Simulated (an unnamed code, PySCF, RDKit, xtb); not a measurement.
# GeSiPH5O: from the formula to a structure, part 3 of 3

Task: start from the formula GeSiPH5O, draw up candidate structures, narrow them down in stages, and characterise the one that lies lowest at 298.15 K.

xtb, the unnamed code and PySCF; isolated molecules.

## 15. Frequencies after a tight-binding relaxation (GFN2-xTB)

start.xyz reads:

```xyz
9
c912
Ge    -0.344961    -1.571534    -0.010588
O      0.616056    -0.153076     0.599298
P     -1.798163    -0.408862    -1.516621
Si     0.686839     1.503220     0.407833
H     -0.472842     2.150505     1.091233
H     -2.238618     0.564182    -0.569894
H      1.956176     1.993508     1.010571
H      0.642862     1.863832    -1.040742
H     -2.882790    -1.311505    -1.305709
```

Command:

```bash
xtb start.xyz --gfn 2 --ohess tight
```

Standard output, shortened:

```text
[...]
         ::                     SUMMARY                     ::
         :::::::::::::::::::::::::::::::::::::::::::::::::::::
         :: total energy             -12.901732139374 Eh    ::
         :: gradient norm              0.000220895107 Eh/a0 ::
         :: HOMO-LUMO gap              2.388667714880 eV    ::
         ::.................................................::
         :: SCC energy               -12.967027761944 Eh    ::
         :: -> isotropic ES            0.023331001664 Eh    ::
         :: -> anisotropic ES          0.001144889123 Eh    ::
         :: -> anisotropic XC          0.001330035677 Eh    ::
         :: -> dispersion             -0.006840162718 Eh    ::
         :: repulsion energy           0.065295622570 Eh    ::
         :: add. restraining           0.000000000000 Eh    ::
         :: total charge              -0.000000000000 e     ::
         :::::::::::::::::::::::::::::::::::::::::::::::::::::
[...]
          | TOTAL ENERGY              -12.901732139374 Eh   |
          | TOTAL ENTHALPY            -12.849006197134 Eh   |
          | TOTAL FREE ENERGY         -12.892602422950 Eh   |
          | GRADIENT NORM               0.000220869969 Eh/α |
[...]
```

## 16. Electronic excitations (TD-B3LYP/def2-SVPD)

An in-house driver calls PySCF's response routines at TD-B3LYP/def2-SVPD; it has no typed input.

Standard output:

```text
coarse grid: 37784 points
cycle   1  E = -2785.5491221451  dE = -5.558e-01  |g| = 9.073e-01  |ddm| = 3.398e+00
cycle   2  E = -2784.3135380318  dE =  1.236e+00  |g| = 2.442e+00  |ddm| = 3.003e+00
cycle   3  E = -2785.6866740877  dE = -1.373e+00  |g| = 2.560e-01  |ddm| = 2.373e+00
cycle   4  E = -2785.7000423193  dE = -1.337e-02  |g| = 1.406e-01  |ddm| = 5.619e-01
cycle   5  E = -2785.7047268804  dE = -4.685e-03  |g| = 3.082e-02  |ddm| = 2.308e-01
cycle   6  E = -2785.7050799908  dE = -3.531e-04  |g| = 5.727e-03  |ddm| = 6.037e-02
cycle   7  E = -2785.7050907876  dE = -1.080e-05  |g| = 1.286e-03  |ddm| = 1.015e-02
cycle   8  E = -2785.7050914225  dE = -6.349e-07  |g| = 2.700e-04  |ddm| = 2.591e-03
final grid: 74960 points
cycle   9  E = -2785.7050188476  dE = -3.655e-08  |g| = 3.304e-04  |ddm| = 3.159e-03
cycle  10  E = -2785.7050188105  dE =  3.704e-08  |g| = 4.962e-04  |ddm| = 1.312e-03
cycle  11  E = -2785.7050188860  dE = -7.551e-08  |g| = 1.078e-04  |ddm| = 7.226e-04
cycle  12  E = -2785.7050188884  dE = -2.406e-09  |g| = 2.005e-05  |ddm| = 1.324e-04
cycle  13  E = -2785.7050188886  dE = -1.337e-10  |g| = 4.459e-06  |ddm| = 3.132e-05
converged SCF energy = -2785.7050188886

Static polarisability (au): isotropic 94.661, principal 72.895 99.009 112.078

Singlet excitations
state   eV       nm        f      main configurations
  1   2.6724    463.9   0.00957   H->L 0.99
  2   4.6345    267.5   0.00468   H->L+1 0.49, H-1->L 0.48
  3   4.7814    259.3   0.03780   H->L+1 0.45, H-1->L 0.40
  4   4.9746    249.2   0.00908   H-2->L 0.87, H-3->L 0.09
  5   5.3149    233.3   0.04698   H-3->L 0.85, H-2->L 0.09
  6   5.4143    229.0   0.01609   H->L+2 0.84, H->L+3 0.11
  7   5.7505    215.6   0.00522   H->L+4 0.90
  8   6.0401    205.3   0.39814   H->L+3 0.61, H->L+5 0.11

Triplet excitations (Tamm-Dancoff, eV): 1.9059 4.0144 4.2351
```

The roots found:

```csv
excited state,energy (eV),strength
1,2.672,0.0096
2,4.635,0.0047
3,4.781,0.0378
4,4.975,0.0091
5,5.315,0.0470
6,5.414,0.0161
7,5.750,0.0052
8,6.040,0.3981
```

## 17. NMR shieldings (GIAO PBE0/pcSseg-1)

An in-house driver calls PySCF's response routines at GIAO PBE0/pcSseg-1; it has no typed input.

Standard output:

```text
coarse grid: 37784 points
cycle   1  E = -2785.1045471948  dE = -6.336e-01  |g| = 1.148e+00  |ddm| = 2.815e+00
cycle   2  E = -2784.1965471194  dE =  9.080e-01  |g| = 2.295e+00  |ddm| = 2.132e+00
cycle   3  E = -2785.2289451810  dE = -1.032e+00  |g| = 4.460e-01  |ddm| = 1.789e+00
cycle   4  E = -2785.2675398318  dE = -3.859e-02  |g| = 1.261e-01  |ddm| = 4.411e-01
cycle   5  E = -2785.2697272492  dE = -2.187e-03  |g| = 3.625e-02  |ddm| = 1.851e-01
cycle   6  E = -2785.2701010264  dE = -3.738e-04  |g| = 7.178e-03  |ddm| = 6.007e-02
cycle   7  E = -2785.2701162561  dE = -1.523e-05  |g| = 1.525e-03  |ddm| = 1.172e-02
cycle   8  E = -2785.2701169457  dE = -6.895e-07  |g| = 5.045e-04  |ddm| = 2.870e-03
final grid: 74960 points
cycle   9  E = -2785.2700726905  dE =  3.188e-09  |g| = 5.576e-04  |ddm| = 1.881e-03
cycle  10  E = -2785.2700726226  dE =  6.796e-08  |g| = 7.246e-04  |ddm| = 1.977e-03
cycle  11  E = -2785.2700727904  dE = -1.678e-07  |g| = 1.082e-04  |ddm| = 1.139e-03
cycle  12  E = -2785.2700727922  dE = -1.828e-09  |g| = 2.551e-05  |ddm| = 8.369e-05
cycle  13  E = -2785.2700727924  dE = -1.232e-10  |g| = 4.659e-06  |ddm| = 2.095e-05
converged SCF energy = -2785.2700727924

GIAO shielding tensors (ppm)
atom      isotropic    diamagn.    paramagn.     s11        s22        s33       span
  0 Ge     228.243    2754.104   -2525.861  -1611.751   1028.807   1267.673   2879.424
  1 O       67.311     402.088    -334.776   -135.927    -67.396    405.258    541.185
  2 P      390.673     967.468    -576.794     96.284    469.667    606.069    509.786
  3 Si     389.148     878.704    -489.555    342.909    358.608    465.927    123.018
  4 H       26.004      29.212      -3.208     23.177     24.645     30.191      7.014
  5 H       27.597      29.730      -2.133     23.921     25.724     33.146      9.225
  6 H       25.909      28.209      -2.300     23.019     24.371     30.337      7.318
  7 H       25.961      29.297      -3.336     22.797     25.263     29.823      7.026
  8 H       27.742      29.164      -1.422     24.778     26.208     32.240      7.463
```

Isotropic shieldings (absolute, not shifts):

| atoms | shielding (ppm) |
| --- | --- |
| Ge1 | 228.2 |
| O2 | 67.3 |
| P3 | 390.7 |
| Si4 | 389.1 |
| H5 | 26.00 |
| H6 | 27.60 |
| H7 | 25.91 |
| H8 | 25.96 |
| H9 | 27.74 |

## 18. The cation at the same geometry (PBE0/def2-TZVPD)

input.yaml reads:

```yaml
crystal:
  periodic: [false, false, false]
  atoms:
    - {symbol: Ge, position_ang: [-0.344961, -1.571534, -0.010588]}
    - {symbol: O, position_ang: [0.616056, -0.153076, 0.599298]}
    - {symbol: P, position_ang: [-1.798163, -0.408862, -1.516621]}
    - {symbol: Si, position_ang: [0.686839, 1.503220, 0.407833]}
    - {symbol: H, position_ang: [-0.472842, 2.150505, 1.091233]}
    - {symbol: H, position_ang: [-2.238618, 0.564182, -0.569894]}
    - {symbol: H, position_ang: [1.956176, 1.993508, 1.010571]}
    - {symbol: H, position_ang: [0.642862, 1.863832, -1.040742]}
    - {symbol: H, position_ang: [-2.882790, -1.311505, -1.305709]}
basis:
  gaussian: {orbitals: def2-TZVPD}
hamiltonian: {xc: {name: PBE0}}
magnetization: {spin_polarized: true, initial_magnetization: 1}
total_charge: 1
```

Command:

```bash
dft run input.yaml --threads 2 --pin off --max-ram 4350MiB --events-out events.jsonl --progress --plain --runs-dir runs
```

Standard output, shortened:

```text
Warning: RAYON_NUM_THREADS=2 ignored (pool sized by the plan → 2); use --threads N
[... 2 set-up lines as earlier in the session ...]
[...]
1453 factors; their error is unknown
[...]
mean field -75791.18795094 eV, -2785.2747840849 hartree, gradient 3.6e-5 eV, S^2 0.766007; 0 other end points of the search recorded, 0 dependent functions left out
reference -75791.18798678 eV, -2785.2747854019 hartree; 37, 36 occupied and 188, 189 virtual orbitals, 1453 factors
Total energy: -75791.18798678 eV, -2785.2747854019 hartree
```

Wall time 14 s (2 threads of AMD EPYC 7R43 (Zen 3), shared host); peak memory 0.92 GiB.

Difference from the parent: 8.39 eV.

## 19. The anion at the same geometry (PBE0/def2-TZVPD)

input.yaml reads:

```yaml
crystal:
  periodic: [false, false, false]
  atoms:
    - symbol: Ge
      position_ang: [-0.344961, -1.571534, -0.010588]
    - symbol: O
      position_ang: [0.616056, -0.153076, 0.599298]
    - symbol: P
      position_ang: [-1.798163, -0.408862, -1.516621]
    - symbol: Si
      position_ang: [0.686839, 1.503220, 0.407833]
    - symbol: H
      position_ang: [-0.472842, 2.150505, 1.091233]
    - symbol: H
      position_ang: [-2.238618, 0.564182, -0.569894]
    - symbol: H
      position_ang: [1.956176, 1.993508, 1.010571]
    - symbol: H
      position_ang: [0.642862, 1.863832, -1.040742]
    - symbol: H
      position_ang: [-2.882790, -1.311505, -1.305709]
basis:
  gaussian:
    orbitals: def2-TZVPD
total_charge: -1
magnetization:
  spin_polarized: true
  initial_magnetization: 1
hamiltonian:
  xc: {name: PBE0}
scf:
  lower_state_search: off
```

Command:

```bash
dft run input.yaml --threads 2 --pin off --max-ram 4350MiB --events-out events.jsonl --progress --plain --runs-dir runs
```

Standard output, shortened:

```text
Warning: RAYON_NUM_THREADS=2 ignored (pool sized by the plan → 2); use --threads N
[... 2 set-up lines as earlier in the session ...]
[...]
1453 factors; their error is unknown
[...]
mean field -75800.45126134 eV, -2785.6152044631 hartree, gradient 3.4e-6 eV, S^2 0.755764; 0 other end points of the search recorded, 0 dependent functions left out
reference -75800.45130324 eV, -2785.6152060028 hartree; 38, 37 occupied and 187, 188 virtual orbitals, 1453 factors
Total energy: -75800.45130324 eV, -2785.6152060028 hartree
Checks for a lower state left out: stability, starts, cluster_reference, orbital_swaps, neighbouring_geometries, increment
```

Wall time 11 s (2 threads of AMD EPYC 7R43 (Zen 3), shared host); peak memory 0.84 GiB.

Parent less the species with the added electron: 0.87 eV.

## 20. The triplet at the same geometry (PBE0/def2-TZVPD)

input.yaml reads:

```yaml
crystal:
  periodic: [false, false, false]
  atoms:
    - {symbol: Ge, position_ang: [-0.344961, -1.571534, -0.010588]}
    - {symbol: O, position_ang: [0.616056, -0.153076, 0.599298]}
    - {symbol: P, position_ang: [-1.798163, -0.408862, -1.516621]}
    - {symbol: Si, position_ang: [0.686839, 1.503220, 0.407833]}
    - {symbol: H, position_ang: [-0.472842, 2.150505, 1.091233]}
    - {symbol: H, position_ang: [-2.238618, 0.564182, -0.569894]}
    - {symbol: H, position_ang: [1.956176, 1.993508, 1.010571]}
    - {symbol: H, position_ang: [0.642862, 1.863832, -1.040742]}
    - {symbol: H, position_ang: [-2.882790, -1.311505, -1.305709]}
basis:
  gaussian: {orbitals: def2-TZVPD}
magnetization: {spin_polarized: true, initial_magnetization: 2}
hamiltonian: {xc: {name: PBE0}}
```

Command:

```bash
dft run input.yaml --threads 2 --pin off --max-ram 4350MiB --events-out events.jsonl --progress --plain --runs-dir runs
```

Standard output, shortened:

```text
Warning: RAYON_NUM_THREADS=2 ignored (pool sized by the plan → 2); use --threads N
[... 2 set-up lines as earlier in the session ...]
[...]
1453 factors; their error is unknown
[...]
mean field -75797.67719569 eV, -2785.5132594306 hartree, gradient 4.9e-5 eV, S^2 2.012124; 0 other end points of the search recorded, 0 dependent functions left out
reference -75797.67723304 eV, -2785.5132608032 hartree; 38, 36 occupied and 187, 189 virtual orbitals, 1453 factors
Total energy: -75797.67723304 eV, -2785.5132608032 hartree
```

Wall time 14 s (2 threads of AMD EPYC 7R43 (Zen 3), shared host); peak memory 0.96 GiB.

It lies 1.90 eV above the singlet.

## 21. What came out

This closing draws on all 3 parts.

```
                                                      quantity                                                                                  value
                                        lowest structure found                                                      [SiH3][O][Ge][PH2] ‡, singlet, C1
                                                 next finalist                            [PH2][Ge@@H]1[O][SiH2]1, singlet, 20.8 kcal/mol higher in G
                     share at equilibrium, among the finalists                                                                                100.0 %
                                                        funnel  149 starts, 125 minima at GFN2-xTB, 10 screening runs, 4 rescued, 3 relaxed, 3 ranked
harmonic wavenumbers, lowest and highest (PBE0-D3(BJ)/pcseg-1)                                                                       73 and 2442 cm⁻¹
                           rotational constants, same geometry                                                          0.1143, 0.05923, 0.03987 cm⁻¹
                               dipole moment (PBE0/def2-TZVPD)                                                                                 0.85 D
                                 HOMO energy (PBE0/def2-TZVPD)                                                                               -6.50 eV
                                 LUMO energy (PBE0/def2-TZVPD)                                                                               -2.54 eV
                               HOMO–LUMO gap (PBE0/def2-TZVPD)                                                                                3.96 eV
                        lowest excitation (TD-B3LYP/def2-SVPD)                                                                    2.67 eV (f = 0.010)
                  strongest of the states computed, same level                                                                    6.04 eV (f = 0.398)
           lowest triplet excitation, same level, Tamm-Dancoff                                                                                1.91 eV
                                    vertical ionisation energy                                                                                8.39 eV
                                    vertical electron affinity                                                                                0.87 eV
                                 vertical triplet less singlet                                                                               +1.90 eV
```

What this shows: `[SiH3][O][Ge][PH2]` ‡ comes out lowest. It came from a random start; the drawn patterns missed it. The margin of 20.8 kcal/mol over the next finalist is beyond the usual error of the last level; it says nothing of structures that weren't ranked. r2SCAN-D4/def2-SVP, PBE0-D3(BJ)/pcseg-1, HF/def2-SVP and MP2/def2-SVP already put its bonding pattern lowest among the structures in one piece. The search is not exhaustive (a finite list of starts, one conformer a finalist), so a lower isomer can't be ruled out. Patterns outside the rules of the enumeration were met only by chance. The lowest isomer need not be the one that is made and kept in a bottle, which depends on barriers.

‡ marks the bonded skeleton alone, with all bonds drawn single: no Lewis structure was assigned that passes a check against the bond lengths.
